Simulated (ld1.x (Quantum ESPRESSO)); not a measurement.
# A PAW potential for chromium, from input to tests, part 2 of 2

Aim: build the potential from the settings below, then test how well it stands in for the atom: other configurations, scattering, ghost states and the plane-wave cutoff that it needs.

ld1.x (Quantum ESPRESSO) 7.5; PBE, scalar-relativistic. Step numbers count through all parts.

### 3 Transferability test

Input file Cr.test.in:

```
 &input
   title='Cr', zed=24., rel=1, dft='PBE', iswitch=2,
   config='[Ar] 3d5 4s0.75 4p0'
 /
 &test
   file_pseudo='Cr.UPF', nconf=8,
   configts(1)='3s2 3p6 3d5 4s0.75 4p0',
   configts(2)='3s2 3p6 3d5 4s1 4p0',
   configts(3)='3s2 3p6 3d5 4s0 4p0',
   configts(4)='3s2 3p6 3d4 4s0 4p0',
   configts(5)='3s2 3p6 3d5.5 4s0.5 4p0',
   configts(6)='3s2 3p6 3d4 4s1 4p1',
   configts(7)='3s2 3p6 3d2 4s0 4p0',
   configts(8)='3s2 3p6 3d5 4s0 4p1'
 /
```

Run with:

```sh
$ ld1.x < Cr.test.in > Cr.test.out
```

Cr.test.out, the pseudopotential blocks, each with the warnings that came before it:

```text
     ---------------------- Testing the pseudopotential ----------------------

     Cr
     scalar relativistic calculation

     atomic number is 24.00   valence charge is 14.00
     dft =SLA  PW   PBX  PBC   lsd =0 sic =0 latt =0  beta=0.20 tr2=1.0E-14
     mesh =1183 r(mesh) =  99.18097 xmin = -7.00 dx = 0.01250

     n l     nl             e AE (Ry)        e PS (Ry)    De AE-PS (Ry)
     1 0     3S   1( 2.00)       -5.55502       -5.55501       -0.00000
     2 1     3P   1( 6.00)       -3.45754       -3.45754       -0.00000
     3 2     3D   1( 5.00)       -0.33138       -0.33138       -0.00000
     2 0     4S   1( 0.75)       -0.39717       -0.39717        0.00000
     3 1     4P   1( 0.00)       -0.15674       -0.15674        0.00000

     eps = 3.7E-16  iter =  6

     Etot =   -2100.972055 Ry,   -1050.486028 Ha,  -28585.181040 eV
     Etotps =  -247.443344 Ry,    -123.721672 Ha,   -3366.638197 eV

     Ekin =     199.331035 Ry,      99.665518 Ha,    2712.036896 eV
     Encl =    -495.209116 Ry,    -247.604558 Ha,   -6737.663268 eV
     Ehrt =     145.599651 Ry,      72.799825 Ha,    1980.984164 eV
     Ecxc =     -97.164913 Ry,     -48.582457 Ha,   -1321.995989 eV
     (Ecc =      -0.043778 Ry,      -0.021889 Ha,      -0.595629 eV)

     ---------------------- End of pseudopotential test ----------------------

     ---------------------- Testing the pseudopotential ----------------------

     Cr
     scalar relativistic calculation

     atomic number is 24.00   valence charge is 14.00
     dft =SLA  PW   PBX  PBC   lsd =0 sic =0 latt =0  beta=0.20 tr2=1.0E-14
     mesh =1183 r(mesh) =  99.18097 xmin = -7.00 dx = 0.01250

     n l     nl             e AE (Ry)        e PS (Ry)    De AE-PS (Ry)
     1 0     3S   1( 2.00)       -5.43824       -5.43918        0.00093
     2 1     3P   1( 6.00)       -3.33999       -3.34075        0.00076
     3 2     3D   1( 5.00)       -0.21409       -0.21440        0.00031
     2 0     4S   1( 1.00)       -0.29450       -0.29428       -0.00023
     3 1     4P   1( 0.00)       -0.07265       -0.07263       -0.00002

     eps = 7.5E-15  iter =  9

     Etot =   -2101.058399 Ry,   -1050.529200 Ha,  -28586.355814 eV
     Etotps =  -247.529672 Ry,    -123.764836 Ha,   -3367.812760 eV
     dEtot_ae =      -0.086344 Ry
     dEtot_ps =      -0.086329 Ry,   Delta E=      -0.000015 Ry

     Ekin =     199.217453 Ry,      99.608726 Ha,    2710.491527 eV
     Encl =    -496.756044 Ry,    -248.378022 Ha,   -6758.710288 eV
     Ehrt =     147.223797 Ry,      73.611899 Ha,    2003.081806 eV
     Ecxc =     -97.214878 Ry,     -48.607439 Ha,   -1322.675804 eV
     (Ecc =      -0.043778 Ry,      -0.021889 Ha,      -0.595629 eV)

     ---------------------- End of pseudopotential test ----------------------

     ---------------------- Testing the pseudopotential ----------------------

     Cr
     scalar relativistic calculation

     atomic number is 24.00   valence charge is 14.00
     dft =SLA  PW   PBX  PBC   lsd =0 sic =0 latt =0  beta=0.20 tr2=1.0E-14
     mesh =1183 r(mesh) =  99.18097 xmin = -7.00 dx = 0.01250

     n l     nl             e AE (Ry)        e PS (Ry)    De AE-PS (Ry)
     1 0     3S   1( 2.00)       -5.95220       -5.94886       -0.00334
     2 1     3P   1( 6.00)       -3.85684       -3.85399       -0.00285
     3 2     3D   1( 5.00)       -0.72577       -0.72443       -0.00134
     2 0     4S   1( 0.00)       -0.73147       -0.73222        0.00075
     3 1     4P   1( 0.00)       -0.44104       -0.44137        0.00033

     eps = 4.4E-15  iter = 11

     Etot =   -2100.551196 Ry,   -1050.275598 Ha,  -28579.454958 eV
     Etotps =  -247.022143 Ry,    -123.511072 Ha,   -3360.907474 eV
     dEtot_ae =       0.420859 Ry
     dEtot_ps =       0.421200 Ry,   Delta E=      -0.000341 Ry

     Ekin =     199.516609 Ry,      99.758304 Ha,    2714.561749 eV
     Encl =    -489.828354 Ry,    -244.914177 Ha,   -6664.454273 eV
     Ehrt =     140.293733 Ry,      70.146866 Ha,    1908.793475 eV
     Ecxc =     -97.004130 Ry,     -48.502065 Ha,   -1319.808425 eV
     (Ecc =      -0.043778 Ry,      -0.021889 Ha,      -0.595629 eV)

     ---------------------- End of pseudopotential test ----------------------

     ---------------------- Testing the pseudopotential ----------------------

     Cr
     scalar relativistic calculation

     atomic number is 24.00   valence charge is 14.00
     dft =SLA  PW   PBX  PBC   lsd =0 sic =0 latt =0  beta=0.20 tr2=1.0E-14
     mesh =1183 r(mesh) =  99.18097 xmin = -7.00 dx = 0.01250

     n l     nl             e AE (Ry)        e PS (Ry)    De AE-PS (Ry)
     1 0     3S   1( 2.00)       -6.99316       -7.01379        0.02063  !
     2 1     3P   1( 6.00)       -4.88474       -4.90246        0.01771  !
     3 2     3D   1( 4.00)       -1.67988       -1.69360        0.01372  !
     2 0     4S   1( 0.00)       -1.37009       -1.36993       -0.00016
     3 1     4P   1( 0.00)       -0.98872       -1.00201        0.01329  !

     eps = 8.0E-16  iter = 11

     Etot =   -2099.371357 Ry,   -1049.685678 Ha,  -28563.402430 eV
     Etotps =  -245.839052 Ry,    -122.919526 Ha,   -3344.810700 eV
     dEtot_ae =       1.600698 Ry
     dEtot_ps =       1.604291 Ry,   Delta E=      -0.003593 Ry

     Ekin =     195.556873 Ry,      97.778437 Ha,    2660.686806 eV
     Encl =    -472.584680 Ry,    -236.292340 Ha,   -6429.842128 eV
     Ehrt =     127.282366 Ry,      63.641183 Ha,    1731.764814 eV
     Ecxc =     -96.093612 Ry,     -48.046806 Ha,   -1307.420192 eV
     (Ecc =      -0.043778 Ry,      -0.021889 Ha,      -0.595629 eV)

     ---------------------- End of pseudopotential test ----------------------

     ---------------------- Testing the pseudopotential ----------------------

     Cr
     scalar relativistic calculation

     atomic number is 24.00   valence charge is 14.00
     dft =SLA  PW   PBX  PBC   lsd =0 sic =0 latt =0  beta=0.20 tr2=1.0E-14
     mesh =1183 r(mesh) =  99.18097 xmin = -7.00 dx = 0.01250

     n l     nl             e AE (Ry)        e PS (Ry)    De AE-PS (Ry)
     1 0     3S   1( 2.00)       -5.34104       -5.33939       -0.00165
     2 1     3P   1( 6.00)       -3.24635       -3.24511       -0.00124
     3 2     3D   1( 5.50)       -0.14274       -0.14269       -0.00005
     2 0     4S   1( 0.50)       -0.27284       -0.27375        0.00091
     3 1     4P   1( 0.00)       -0.06427       -0.06473        0.00046

     eps = 7.8E-15  iter = 21

     Etot =   -2101.005039 Ry,   -1050.502520 Ha,  -28585.629816 eV
     Etotps =  -247.476096 Ry,    -123.738048 Ha,   -3367.083818 eV
     dEtot_ae =      -0.032984 Ry
     dEtot_ps =      -0.032753 Ry,   Delta E=      -0.000232 Ry

     Ekin =     199.844085 Ry,      99.922043 Ha,    2719.017299 eV
     Encl =    -498.398458 Ry,    -249.199229 Ha,   -6781.056470 eV
     Ehrt =     148.426567 Ry,      74.213283 Ha,    2019.446317 eV
     Ecxc =     -97.348290 Ry,     -48.674145 Ha,   -1324.490964 eV
     (Ecc =      -0.043778 Ry,      -0.021889 Ha,      -0.595629 eV)

     ---------------------- End of pseudopotential test ----------------------

     ---------------------- Testing the pseudopotential ----------------------

     Cr
     scalar relativistic calculation

     atomic number is 24.00   valence charge is 14.00
     dft =SLA  PW   PBX  PBC   lsd =0 sic =0 latt =0  beta=0.20 tr2=1.0E-14
     mesh =1183 r(mesh) =  99.18097 xmin = -7.00 dx = 0.01250

     n l     nl             e AE (Ry)        e PS (Ry)    De AE-PS (Ry)
     1 0     3S   1( 2.00)       -5.84193       -5.85189        0.00996  !
     2 1     3P   1( 6.00)       -3.73309       -3.74026        0.00718  !
     3 2     3D   1( 4.00)       -0.54691       -0.55095        0.00404
     2 0     4S   1( 1.00)       -0.42770       -0.42397       -0.00372
     3 1     4P   1( 1.00)       -0.15520       -0.15556        0.00036

     eps = 4.4E-15  iter = 17

     Etot =   -2100.800717 Ry,   -1050.400359 Ha,  -28582.849872 eV
     Etotps =  -247.269925 Ry,    -123.634963 Ha,   -3364.278719 eV
     dEtot_ae =       0.171338 Ry
     dEtot_ps =       0.173418 Ry,   Delta E=      -0.002081 Ry

     Ekin =     196.980088 Ry,      98.490044 Ha,    2680.050630 eV
     Encl =    -489.710185 Ry,    -244.855093 Ha,   -6662.846497 eV
     Ehrt =     142.183624 Ry,      71.091812 Ha,    1934.506754 eV
     Ecxc =     -96.723452 Ry,     -48.361726 Ha,   -1315.989607 eV
     (Ecc =      -0.043778 Ry,      -0.021889 Ha,      -0.595629 eV)

     ---------------------- End of pseudopotential test ----------------------

     Warning: n=2, l=1 expected 0 nodes, found 1
     Warning: n=3, l=1 expected 1 nodes, found 2
     ---------------------- Testing the pseudopotential ----------------------

     Cr
     scalar relativistic calculation

     atomic number is 24.00   valence charge is 14.00
     dft =SLA  PW   PBX  PBC   lsd =0 sic =0 latt =0  beta=0.20 tr2=1.0E-14
     mesh =1183 r(mesh) =  99.18097 xmin = -7.00 dx = 0.01250

     n l     nl             e AE (Ry)        e PS (Ry)    De AE-PS (Ry)
     1 0     3S   1( 2.00)       -9.75943      -10.04924        0.28981  !
     2 1     3P   1( 6.00)       -7.60492       -7.82903        0.22411  !
     3 2     3D   1( 2.00)       -4.26285       -4.51812        0.25527  !
     2 0     4S   1( 0.00)       -2.99021       -3.03058        0.04037  !
     3 1     4P   1( 0.00)       -2.44832       -2.81047        0.36215  !

     eps = 2.9E-15  iter = 14

     Etot =   -2093.556959 Ry,   -1046.778479 Ha,  -28484.293517 eV
     Etotps =  -239.823137 Ry,    -119.911568 Ha,   -3262.960001 eV
     dEtot_ae =       7.415096 Ry
     dEtot_ps =       7.620207 Ry,   Delta E=      -0.205111 Ry

     Ekin =     173.840126 Ry,      86.920063 Ha,    2365.215405 eV
     Encl =    -415.352012 Ry,    -207.676006 Ha,   -5651.152014 eV
     Ehrt =      94.556210 Ry,      47.278105 Ha,    1286.502777 eV
     Ecxc =     -92.867460 Ry,     -46.433730 Ha,   -1263.526168 eV
     (Ecc =      -0.043778 Ry,      -0.021889 Ha,      -0.595629 eV)

     ---------------------- End of pseudopotential test ----------------------

     ---------------------- Testing the pseudopotential ----------------------

     Cr
     scalar relativistic calculation

     atomic number is 24.00   valence charge is 14.00
     dft =SLA  PW   PBX  PBC   lsd =0 sic =0 latt =0  beta=0.20 tr2=1.0E-14
     mesh =1183 r(mesh) =  99.18097 xmin = -7.00 dx = 0.01250

     n l     nl             e AE (Ry)        e PS (Ry)    De AE-PS (Ry)
     1 0     3S   1( 2.00)       -5.54083       -5.53834       -0.00249
     2 1     3P   1( 6.00)       -3.44382       -3.44168       -0.00214
     3 2     3D   1( 5.00)       -0.31390       -0.31291       -0.00099
     2 0     4S   1( 0.00)       -0.36372       -0.36417        0.00045
     3 1     4P   1( 1.00)       -0.12692       -0.12699        0.00007

     eps = 4.8E-15  iter = 22

     Etot =   -2100.829013 Ry,   -1050.414507 Ha,  -28583.234856 eV
     Etotps =  -247.300162 Ry,    -123.650081 Ha,   -3364.690117 eV
     dEtot_ae =       0.143042 Ry
     dEtot_ps =       0.143181 Ry,   Delta E=      -0.000139 Ry

     Ekin =     199.641646 Ry,      99.820823 Ha,    2716.262976 eV
     Encl =    -495.615620 Ry,    -247.807810 Ha,   -6743.194029 eV
     Ehrt =     145.845034 Ry,      72.922517 Ha,    1984.322772 eV
     Ecxc =     -97.171223 Ry,     -48.585611 Ha,   -1322.081836 eV
     (Ecc =      -0.043778 Ry,      -0.021889 Ha,      -0.595629 eV)

     ---------------------- End of pseudopotential test ----------------------
```

The tests as a table, with energies relative to 3s2 3p6 3d5 4s0.75 4p0. A star marks tests that logged a warning.

```csv
valence configuration,charge,ΔE all-electron (eV),error AE − PS (meV)
3s2 3p6 3d5 4s1 4p0,0,-1.175,-0.2
3s2 3p6 3d5 4s0 4p0,+1,5.726,-4.6
3s2 3p6 3d4 4s0 4p0,+2,21.779,-49
3s2 3p6 3d5.5 4s0.5 4p0,0,-0.449,-3.2
3s2 3p6 3d4 4s1 4p1,0,2.331,-28
3s2 3p6 3d2 4s0 4p0 *,+4,100.888,-2791
3s2 3p6 3d5 4s0 4p1,0,1.946,-1.9
```

### 4 Does it scatter like the atom?

Taken from the files of the generation run. The phase is arctan(r·u′/u) with u = r·R, unwrapped, with energies in Ry. A pole is an energy at which the radial function vanishes at the test radius. The pseudo phase is shifted by a multiple of π to meet the all-electron one at the reference energy. Levels narrower than the energy grid can be missing from the poles. Left out: p, where the overlap operator is not positive , so their phases aren't trusted. The last column is the largest difference on the grid between −1 and +1 Ry.

| channel | radius (bohr) | reference (Ry) | poles AE | poles PS | window around the reference with phases within 0.05 rad (Ry) | largest difference near zero (rad) |
| --- | --- | --- | --- | --- | --- | --- |
| s | 2.00 | -0.40 | -5.41 | -5.41 | the whole range | 0.000 |
| d | 2.00 | -0.33 | 0.31 | 0.31 | the whole range | 0.000 |

Phases (rad) along the scan:

```
E (Ry)    s AE    s PS    d AE    d PS
 -8.00   1.361   1.361   1.394   1.394
 -7.52   1.348   1.348   1.389   1.389
 -7.04   1.330   1.330   1.383   1.383
 -6.56   1.298   1.298   1.376   1.376
 -6.08   1.208   1.208   1.368   1.368
 -5.60  -1.125  -1.125   1.359   1.359
 -5.12  -1.697  -1.697   1.349   1.349
 -4.64  -1.760  -1.760   1.338   1.338
 -4.16  -1.794  -1.794   1.324   1.324
 -3.68  -1.822  -1.822   1.307   1.307
 -3.20  -1.850  -1.850   1.286   1.286
 -2.72  -1.882  -1.882   1.258   1.258
 -2.24  -1.921  -1.921   1.219   1.219
 -1.76  -1.970  -1.970   1.156   1.156
 -1.28  -2.038  -2.038   1.032   1.032
 -0.80  -2.138  -2.138   0.651   0.651
 -0.32  -2.297  -2.297  -0.861  -0.861
  0.16  -2.572  -2.572  -1.497  -1.497
  0.64  -3.045  -3.045  -1.677  -1.677
  1.12  -3.622  -3.621  -1.779  -1.779
  1.60  -4.033  -4.032  -1.869  -1.869
  2.08  -4.266  -4.266  -1.972  -1.972
  2.56  -4.404  -4.404  -2.120  -2.120
  3.04  -4.493  -4.492  -2.372  -2.372
  3.52  -4.556  -4.554  -2.854  -2.854
  4.00  -4.602  -4.601  -3.542  -3.541
  4.48  -4.638  -4.637  -4.029  -4.028
  4.96  -4.668  -4.666  -4.280  -4.279
```

### 5 Cutoff and ghost test in a Bessel basis

This step uses the generator's waves and projectors in a separate script. Basis: spherical Bessel functions vanishing at 20 bohr, q² up to the cutoff; potential fixed at the reference.

No cutoffs are read. The overlap operator is not positive in p (lowest eigenvalue -2.753), so the test is not defined there. The ghost test is not conclusive.

### 6 What came out

The summary covers parts 1 to 2.

```
                                                quantity                                                            value
                                                 cutoffs                                                   not determined
                                            bound ghosts                                                   not determined
                            largest test error (AE − PS)  -2791 meV, for 3s2 3p6 3d2 4s0 4p0 (this test logged a warning)
largest phase difference near zero energy, channels read                                                        0.000 rad
         lowest eigenvalue of the overlap (Bessel basis)                                                       -2.753 (p)
               density cutoff estimated by the generator                                                           601 Ry
```

What this shows: The overlap operator is not positive definite in p, so a plane-wave run would break down once the basis is large enough. The worst unpolarised test, 3s2 3p6 3d2 4s0 4p0, is off by 2791 meV on 100.9 eV; by total energies transferability rates as poor. That test lies far up in energy; among those under 40 eV, nearer to bonding, the largest error is 49 meV. No cutoffs are read. Ghosts could not be judged. Near zero energy the phases of the channels with partial waves that could be evaluated agree within 0.001 rad. These are tests on the free atom; a crystal test is still owed.

Run time: the run behind this took 2 s of wall time on one thread of Arm Neoverse V1. The machine was shared with other jobs, which can slow a run.
